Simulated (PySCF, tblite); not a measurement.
**C₇H₁₆BN: geometry, infrared bands and NMR shifts**

What infrared bands and NMR shifts should C₇H₁₆BN (`CCCB(C)N1CCC1`) show?

The runs use tblite 0.8.0 and PySCF 2.14.0, with density-fitted response routines of our own; the level of theory stands in each step. All values are computed, except where a source is named. Atoms are numbered from 0 throughout.

## Step 1: The molecule as given

25 atoms, charge 0, multiplicity 1; geometry from: force field or distance geometry start.

Bonds of the start (Å): C0–C1 1.49, C1–C2 1.50, C2–B3 1.62, B3–C4 1.60, B3–N5 1.51, N5–C6 1.46, C6–C7 1.51, C7–C8 1.52, C8–N5 1.46, C0–H9 1.10, C0–H10 1.13, C0–H11 1.10, C1–H12 1.10, C1–H13 1.12, C2–H14 1.11, C2–H15 1.13, C4–H16 1.12, C4–H17 1.11, C4–H18 1.10, C6–H19 1.12, C6–H20 1.10, C7–H21 1.10, C7–H22 1.10, C8–H23 1.12, C8–H24 1.09.

## Step 2: Relaxing the molecule with GFN2-xTB

Job settings and geometry (Å):

```
{"job": {"kind": "relax", "xc": "GFN2-xTB", "basis": "xTB"}, "charge": 0, "multiplicity": 1}
C      2.944500     0.556000    -0.383600
C      2.590300    -0.724300     0.299900
C      1.254700    -0.585500     0.962200
B      0.097900    -0.247000    -0.125700
C     -0.345100    -1.537200    -0.966300
N     -0.910500     0.787200     0.330900
C     -2.136200     0.216000     0.894200
C     -2.847900     1.424500     0.334300
C     -1.776100     1.286300    -0.730500
H      3.126200     0.339300    -1.450200
H      2.063800     1.249100    -0.264200
H      3.848800     0.985200     0.068000
H      2.537900    -1.504400    -0.478400
H      3.330700    -1.018200     1.090300
H      0.928700    -1.552900     1.405100
H      1.272100     0.231100     1.739100
H     -0.411600    -2.345400    -0.191100
H      0.450900    -1.862000    -1.674900
H     -1.312300    -1.395000    -1.475200
H     -2.385800    -0.707200     0.320700
H     -2.175100     0.133200     1.987100
H     -2.675600     2.324900     0.947800
H     -3.885600     1.254600     0.001300
H     -2.106700     0.479400    -1.441200
H     -1.489000     2.236400    -1.190100
```

The run is started by

```console
$ OMP_NUM_THREADS=1 python probes_run.py task.json out
```

This one command runs all jobs of the session in turn.

The program printed:

```text
step      E/eV     max force
  0    -740.93445    2.660
  1    -741.29738    1.560
  2    -741.51583    0.915
  3    -741.63032    0.685
  4    -741.70772    0.690
  5    -741.78010    0.531
  6    -741.84922    0.525
  7    -741.89231    0.459
  8    -741.92156    0.473
  9    -741.95134    0.416
 10    -741.98688    0.553
 11    -742.02446    0.576
 12    -742.05724    0.408
 13    -742.08204    0.331
 14    -742.10399    0.328
 15    -742.12592    0.314
 16    -742.14493    0.359
 17    -742.16255    0.317
 18    -742.18275    0.299
 19    -742.20922    0.355
 20    -742.24067    0.387
 21    -742.27039    0.374
 22    -742.29705    0.424
 23    -742.32386    0.428
 24    -742.35528    0.447
 25    -742.38500    0.575
 26    -742.38152    0.711
 27    -742.43042    0.304
 28    -742.44862    0.264
 29    -742.48810    0.336
 30    -742.50645    0.379
 31    -742.53088    0.332
 32    -742.55267    0.366
 33    -742.58063    0.411
 34    -742.61486    0.412
 35    -742.64961    0.395
 36    -742.67225    0.763
 37    -742.70324    0.345
 38    -742.73008    0.344
 39    -742.76487    0.395
 40    -742.79607    0.469
 41    -742.84170    0.543
 42    -742.89136    0.583
 43    -742.94539    0.540
 44    -742.99040    0.552
 45    -743.00233    0.652
 46    -743.04666    0.391
 47    -743.07148    0.345
 48    -743.10015    0.281
 49    -743.11955    0.263
 50    -743.13721    0.215
 51    -743.14944    0.267
 52    -743.15684    0.169
 53    -743.16269    0.139
 54    -743.16909    0.141
 55    -743.17336    0.135
 56    -743.17828    0.126
 57    -743.18257    0.144
 58    -743.18766    0.146
 59    -743.19291    0.150
 60    -743.19783    0.128
 61    -743.20234    0.126
 62    -743.20690    0.149
 63    -743.21199    0.134
 64    -743.21808    0.158
 65    -743.22493    0.177
 66    -743.23190    0.169
 67    -743.23832    0.186
 68    -743.24373    0.163
 69    -743.24813    0.144
 70    -743.25152    0.145
 71    -743.25457    0.098
 72    -743.25737    0.077
 73    -743.25914    0.073
 74    -743.26146    0.081
 75    -743.26307    0.070
 76    -743.26430    0.067
 77    -743.26532    0.068
 78    -743.26648    0.066
 79    -743.26796    0.078
 80    -743.26993    0.093
 81    -743.27266    0.112
 82    -743.27651    0.132
 83    -743.28168    0.181
 84    -743.28807    0.216
 85    -743.29518    0.211
 86    -743.30253    0.170
 87    -743.30237    0.514
 88    -743.31459    0.208
 89    -743.32001    0.146
 90    -743.33106    0.261
 91    -743.33463    0.125
 92    -743.34023    0.130
 93    -743.34466    0.128
 94    -743.34692    0.104
 95    -743.34967    0.105
 96    -743.35167    0.085
 97    -743.35341    0.099
 98    -743.35496    0.082
 99    -743.35608    0.093
100    -743.35709    0.086
101    -743.35793    0.065
102    -743.35901    0.054
103    -743.35962    0.057
104    -743.36056    0.061
105    -743.36139    0.066
106    -743.36262    0.064
107    -743.36407    0.093
108    -743.36561    0.086
109    -743.36691    0.065
110    -743.36805    0.062
111    -743.36912    0.058
112    -743.37000    0.063
113    -743.37063    0.059
114    -743.37109    0.044
115    -743.37152    0.048
116    -743.37197    0.060
117    -743.37246    0.052
118    -743.37281    0.033
119    -743.37313    0.034
120    -743.37342    0.038
121    -743.37367    0.039
122    -743.37391    0.032
123    -743.37418    0.038
124    -743.37447    0.044
125    -743.37475    0.040
126    -743.37498    0.032
127    -743.37518    0.029
128    -743.37538    0.026
129    -743.37557    0.031
130    -743.37575    0.032
131    -743.37593    0.030
132    -743.37616    0.033
133    -743.37645    0.035
134    -743.37675    0.030
135    -743.37700    0.028
136    -743.37720    0.032
137    -743.37739    0.024
138    -743.37756    0.024
139    -743.37768    0.024
140    -743.37777    0.020
141    -743.37785    0.015
142    -743.37793    0.019
143    -743.37802    0.020
144    -743.37811    0.017
145    -743.37818    0.015
146    -743.37825    0.020
147    -743.37832    0.021
148    -743.37842    0.020
149    -743.37854    0.023
150    -743.37866    0.024
151    -743.37880    0.022
152    -743.37895    0.021
153    -743.37909    0.019
154    -743.37918    0.016
155    -743.37923    0.013
156    -743.37925    0.010
```

The steps of the relaxation: (not every step is listed)

| step | energy from step 0 (eV) | largest force (eV/Å) |
| --- | --- | --- |
| 0 | 0.0000 | 2.6604 |
| 1 | -0.3629 | 1.5595 |
| 2 | -0.5814 | 0.9145 |
| 3 | -0.6959 | 0.6845 |
| 4 | -0.7733 | 0.6895 |
| 5 | -0.8456 | 0.5305 |
| 6 | -0.9148 | 0.5247 |
| 7 | -0.9579 | 0.4590 |
| 8 | -0.9871 | 0.4730 |
| 22 | -1.3626 | 0.4244 |
| 36 | -1.7378 | 0.7632 |
| 50 | -2.2028 | 0.2154 |
| 64 | -2.2836 | 0.1582 |
| 78 | -2.3320 | 0.0665 |
| 92 | -2.4058 | 0.1297 |
| 106 | -2.4282 | 0.0641 |
| 120 | -2.4390 | 0.0385 |
| 134 | -2.4423 | 0.0304 |
| 148 | -2.4440 | 0.0200 |
| 151 | -2.4443 | 0.0218 |
| 152 | -2.4445 | 0.0215 |
| 153 | -2.4446 | 0.0193 |
| 154 | -2.4447 | 0.0157 |
| 155 | -2.4448 | 0.0127 |
| 156 | -2.4448 | 0.0100 |

Close pairs (by a distance rule), those that changed most:

| bond | before (Å) | after (Å) | change (Å) |
| --- | --- | --- | --- |
| B3–N5 | 1.515 | 1.378 | -0.137 |
| C0–H10 | 1.127 | 1.087 | -0.040 |
| C1–C2 | 1.497 | 1.532 | +0.035 |
| C2–H15 | 1.127 | 1.093 | -0.034 |
| C4–H16 | 1.122 | 1.088 | -0.034 |
| C8–H23 | 1.125 | 1.093 | -0.032 |
| C0–C1 | 1.494 | 1.524 | +0.030 |
| C1–H13 | 1.122 | 1.094 | -0.028 |

The next job starts from the end point, and lists it.

## Step 3: Harmonic vibrations with GFN2-xTB

Job settings and geometry (Å):

```
{"job": {"kind": "ir", "xc": "GFN2-xTB", "basis": "xTB"}, "charge": 0, "multiplicity": 1}
C      2.865191     0.467543    -0.005161
C      2.413155    -0.910479     0.462379
C      0.948218    -0.902682     0.912202
B     -0.113476    -0.604425    -0.246362
C      0.014267    -1.273587    -1.683729
N     -1.184476     0.218434     0.028377
C     -1.598824     0.961408     1.212562
C     -2.846341     1.451023     0.466593
C     -2.340829     0.657415    -0.744586
H      3.905881     0.445246    -0.323142
H      2.254143     0.805103    -0.838810
H      2.768783     1.192044     0.801102
H      2.540617    -1.628367    -0.349640
H      3.053521    -1.230798     1.289805
H      0.721783    -1.886057     1.336747
H      0.848612    -0.189831     1.734664
H      0.191302    -2.344620    -1.607746
H      0.858092    -0.862090    -2.234698
H     -0.870782    -1.128766    -2.298860
H     -1.795476     0.324568     2.078608
H     -0.893076     1.744704     1.501643
H     -2.900706     2.526473     0.320134
H     -3.787313     1.096271     0.878614
H     -2.987075    -0.164132    -1.064098
H     -2.076128     1.259745    -1.617465
```

The program printed:

```text
mode    cm-1     km/mol
  1      11.6      0.46
  2      47.7      0.32
  3      84.3      0.03
  4      94.4      0.10
  5     131.2      0.02
  6     147.9      0.05
  7     182.4      0.06
  8     232.4      0.06
  9     235.4      1.76
 10     295.3      0.11
 11     374.9      3.27
 12     412.3      0.39
 13     438.3      4.30
 14     589.3      2.15
 15     763.1      4.05
 16     785.7      2.78
 17     789.5      2.53
 18     840.2     10.14
 19     845.9      0.85
 20     871.4     35.48
 21     884.9     43.01
 22     938.4      3.18
 23     992.0     12.79
 24    1032.1      0.79
 25    1038.6     19.01
 26    1057.5      8.72
 27    1080.9     10.93
 28    1085.6      1.11
 29    1095.6      4.62
 30    1119.3     11.92
 31    1136.7      7.11
 32    1169.6      0.04
 33    1174.3     83.87
 34    1175.5      6.08
 35    1209.3     14.14
 36    1240.5      3.93
 37    1253.8      1.67
 38    1258.1      3.72
 39    1267.9      0.05
 40    1324.4      1.97
 41    1348.3      4.38
 42    1395.4     14.98
 43    1412.8      1.54
 44    1465.3     26.90
 45    1477.0      1.77
 46    1490.0     63.70
 47    1492.4      5.87
 48    1494.9     46.64
 49    1502.4     30.62
 50    1504.8     13.04
 51    1509.3      3.63
 52    1513.1      0.56
 53    1526.0     82.12
 54    2927.3     66.57
 55    2929.5      0.60
 56    2938.9     54.94
 57    2943.9     71.58
 58    2954.9      6.66
 59    2956.5     79.52
 60    2970.6     71.74
 61    2985.7     52.14
 62    3014.0     47.24
 63    3022.2     59.56
 64    3024.9     88.06
 65    3026.8     23.81
 66    3027.0     67.41
 67    3032.7     41.57
 68    3035.7     40.08
 69    3039.3     31.54
```

The strongest bands and the atoms that carry them (share of the mass-weighted mode):

| cm⁻¹ | km/mol | atoms |
| --- | --- | --- |
| 1174 | 83.9 | N5 30 %, B3 27 % |
| 1526 | 82.1 | H16 21 %, H17 20 %, N5 20 %, B3 19 % |
| 2927 | 66.6 | H20 30 %, H19 21 %, H24 20 %, H23 19 % |
| 2944 | 71.6 | H13 71 % |
| 2956 | 79.5 | H19 26 %, H23 26 %, H24 24 %, H20 18 % |
| 2971 | 71.7 | H15 74 %, H14 13 % |
| 3025 | 88.1 | H16 42 %, H18 20 %, H9 12 % |
| 3027 | 67.4 | H22 37 %, H21 37 % |

## Step 4: Shielding tensors: PBE0/pcSseg-1

Same as in step 3 but for these lines:

```diff
@@ -1,2 +1,2 @@
-{"job": {"kind": "ir", "xc": "GFN2-xTB", "basis": "xTB"}, "charge": 0, "multiplicity": 1}
+{"job": {"kind": "nmr", "xc": "PBE0", "basis": "pcSseg-1"}, "charge": 0, "multiplicity": 1}
 C      2.865191     0.467543    -0.005161
```

Method: GIAO PBE0/pcSseg-1 NMR shielding, non-relativistic, gas phase.

The program printed:

```text
coarse grid: 19672 points
cycle   1  E = -355.3874282295  dE =  9.316e-01  |g| = 5.424e-01  |ddm| = 4.236e+00
cycle   2  E = -355.3713242176  dE =  1.610e-02  |g| = 6.068e-01  |ddm| = 1.114e+00
cycle   3  E = -355.4692001199  dE = -9.788e-02  |g| = 4.663e-02  |ddm| = 6.272e-01
cycle   4  E = -355.4695579095  dE = -3.578e-04  |g| = 2.354e-02  |ddm| = 5.076e-02
cycle   5  E = -355.4696623522  dE = -1.044e-04  |g| = 8.180e-03  |ddm| = 1.918e-02
cycle   6  E = -355.4696749844  dE = -1.263e-05  |g| = 2.199e-03  |ddm| = 6.954e-03
cycle   7  E = -355.4696761111  dE = -1.127e-06  |g| = 3.083e-04  |ddm| = 1.994e-03
final grid: 186608 points
cycle   8  E = -355.5214171919  dE = -6.707e-05  |g| = 1.081e-02  |ddm| = 3.965e-02
cycle   9  E = -355.5214070038  dE =  1.019e-05  |g| = 1.270e-02  |ddm| = 2.006e-02
cycle  10  E = -355.5214472278  dE = -4.022e-05  |g| = 1.116e-03  |ddm| = 1.078e-02
cycle  11  E = -355.5214474673  dE = -2.395e-07  |g| = 3.819e-04  |ddm| = 9.976e-04
cycle  12  E = -355.5214474971  dE = -2.982e-08  |g| = 6.660e-05  |ddm| = 3.201e-04
cycle  13  E = -355.5214474980  dE = -9.326e-10  |g| = 2.388e-05  |ddm| = 8.764e-05
converged SCF energy = -355.5214474980

GIAO shielding tensors (ppm)
atom      isotropic    diamagn.    paramagn.     s11        s22        s33       span
  0 C      168.368     249.105     -80.737    155.366    162.862    186.877     31.511
  1 C      163.837     247.604     -83.767    159.208    161.729    170.573     11.365
  2 C      164.003     253.878     -89.875    152.079    155.790    184.140     32.062
  3 B       57.845     194.374    -136.529     30.515     32.276    110.743     80.228
  4 C      187.823     254.669     -66.846    175.069    189.270    199.130     24.061
  5 N      142.561     321.131    -178.570     65.482    172.869    189.332    123.850
  6 C      137.097     245.136    -108.039    117.123    123.472    170.696     53.573
  7 C      170.073     260.917     -90.844    163.232    164.578    182.407     19.175
  8 C      137.185     245.281    -108.096    116.836    123.550    171.169     54.333
  9 H       30.652      28.335       2.318     26.065     27.513     38.379     12.314
 10 H       31.113      32.983      -1.870     26.891     31.474     34.974      8.083
 11 H       31.091      31.482      -0.390     27.316     29.313     36.646      9.330
 12 H       30.219      31.972      -1.753     26.472     29.196     34.989      8.517
 13 H       30.128      29.944       0.184     25.010     28.422     36.952     11.942
 14 H       30.988      33.355      -2.367     26.287     29.325     37.352     11.065
 15 H       30.985      36.019      -5.035     26.671     31.317     34.966      8.295
 16 H       31.586      31.986      -0.400     26.995     29.826     37.936     10.941
 17 H       31.567      32.768      -1.201     27.130     30.402     37.169     10.040
 18 H       31.486      33.050      -1.564     26.566     31.054     36.839     10.273
 19 H       27.653      30.885      -3.231     23.660     27.266     32.034      8.374
 20 H       27.504      31.628      -4.124     23.442     27.518     31.551      8.108
 21 H       29.517      30.843      -1.325     26.030     27.410     35.112      9.081
 22 H       29.497      30.245      -0.747     26.065     27.225     35.202      9.137
 23 H       27.536      29.803      -2.266     23.581     26.919     32.109      8.528
 24 H       27.567      30.512      -2.945     23.753     26.916     32.033      8.279
```

Run time: 82 s. Hardware: 1 thread of Arm Neoverse N1, shared host; peak memory 1.1 GiB.

Shifts follow as δ = σ(reference) − σ, with reference shieldings (ppm) from runs at the same level and on the same kind of geometry: 1H TMS 31.72, 13C TMS 186.9, 15N NH3 267.7, 11B BF3·OEt2 100.1. The references are single molecules in the gas phase, so shifts against H2O, NH3 or PH3 are not on the usual liquid scales. Atoms listed in one row are averaged.

| atoms | environment | σ (ppm) | δ (ppm) | δ scaled to CDCl3 |
| --- | --- | --- | --- | --- |
| C6, C8 | sp3 CH2 bonded to N | 137.1 | 49.8 | 46.7 |
| C1 | sp3 CH2 | 163.8 | 23.1 | 20.6 |
| C2 | sp3 CH2 bonded to B | 164.0 | 22.9 | 20.5 |
| C0 | methyl carbon | 168.4 | 18.6 | 16.2 |
| C7 | sp3 CH2 in a ring | 170.1 | 16.9 | 14.5 |
| C4 | methyl carbon bonded to B | 187.8 | -0.9 | -2.8 |
| H19, H20, H23, H24 | hydrogen on an sp3 CH2 bonded to N | 27.57 | 4.15 | 4.02 |
| H21, H22 | hydrogen on an sp3 CH2 in a ring | 29.51 | 2.21 | 2.19 |
| H12, H13 | hydrogen on an sp3 CH2 | 30.17 | 1.54 | 1.56 |
| H9, H10, H11 | hydrogen on a methyl carbon | 30.95 | 0.76 | 0.83 |
| H14, H15 | hydrogen on an sp3 CH2 bonded to B | 30.99 | 0.73 | 0.79 |
| H16, H17, H18 | hydrogen on a methyl carbon bonded to B | 31.55 | 0.17 | 0.27 |
| B3 | boron bonded to 2 C, N | 57.8 | 42.2 | – |
| N5 | nitrogen bonded to 2 C, B, in a 4-membered ring | 142.6 | 125.2 | – |

The scaled column applies a straight-line fit of computed shieldings to shifts measured in CDCl3 (root-mean-square error 0.16 ppm for H, 1.9 ppm for C).

The run also stored atomic charges by several schemes (e):

| atoms | Mulliken | IAO | Hirshfeld | ESP fit |
| --- | --- | --- | --- | --- |
| C0 | -0.29 | -0.41 | -0.12 | -0.33 |
| C1 | -0.26 | -0.23 | -0.07 | 0.27 |
| C2 | -0.45 | -0.40 | -0.15 | -0.37 |
| B3 | 0.51 | 0.24 | 0.16 | 0.37 |
| C4 | -0.53 | -0.57 | -0.20 | -0.62 |
| N5 | -0.63 | -0.22 | -0.11 | -0.17 |
| C6, C8 | 0.04 | -0.15 | -0.01 | 0.08 |
| C7 | -0.30 | -0.28 | -0.07 | -0.32 |

Mayer bond orders: C0–C1 1.06, C1–C2 1.06, C2–B3 0.95, B3–C4 1.01, B3–N5 1.28, N5–C6 0.94, C6–C7 1.04, C7–C8 1.04, C8–N5 0.93.

Ring of atoms N5, C6, C7, C8: NICS(0) 1.4, NICS(1) 1.1, NICS(1)zz 3.7 ppm.

## Step 5: What came out

| quantity | value |
| --- | --- |
| strongest single infrared mode (GFN2-xTB) | 3025 cm⁻¹, 88 km/mol |
| zero-point energy (GFN2-xTB) | 139.6 kcal/mol |
| 13C shifts against TMS (PBE0/pcSseg-1) | 49.8, 23.1, 22.9, 18.6, 16.9, -0.9 ppm |
| 1H shifts against TMS (PBE0/pcSseg-1) | 4.15, 2.21, 1.54, 0.76, 0.73, 0.17 ppm |
| 11B shifts against BF3·OEt2 (PBE0/pcSseg-1) | 42.2 ppm |
| 15N shifts against NH3 (PBE0/pcSseg-1) | 125.2 ppm |

**Reading.** Relaxing lowered the energy by 2.445 eV in 156 steps; the bonded pair that moved most is B3–N5, from 1.515 to 1.378 Å. All 69 modes are real, so the xTB geometry is a minimum. GFN2-xTB is a fitted tight-binding method: band positions and strengths are rough. Its intensities can rank the bands wrongly. The most deshielded carbon is C6, C8 (mean) (sp3 CH2 bonded to N), at 49.8 ppm: pulled downfield by the heteroatom. The most deshielded hydrogen is H19, H20, H23, H24 (mean) (hydrogen on an sp3 CH2 bonded to N), at 4.15 ppm: its carbon carries N, hence the downfield position. At PBE0/pcSseg-1: The widest tensor belongs to N5: span 124 ppm, with a paramagnetic part of -179 ppm.
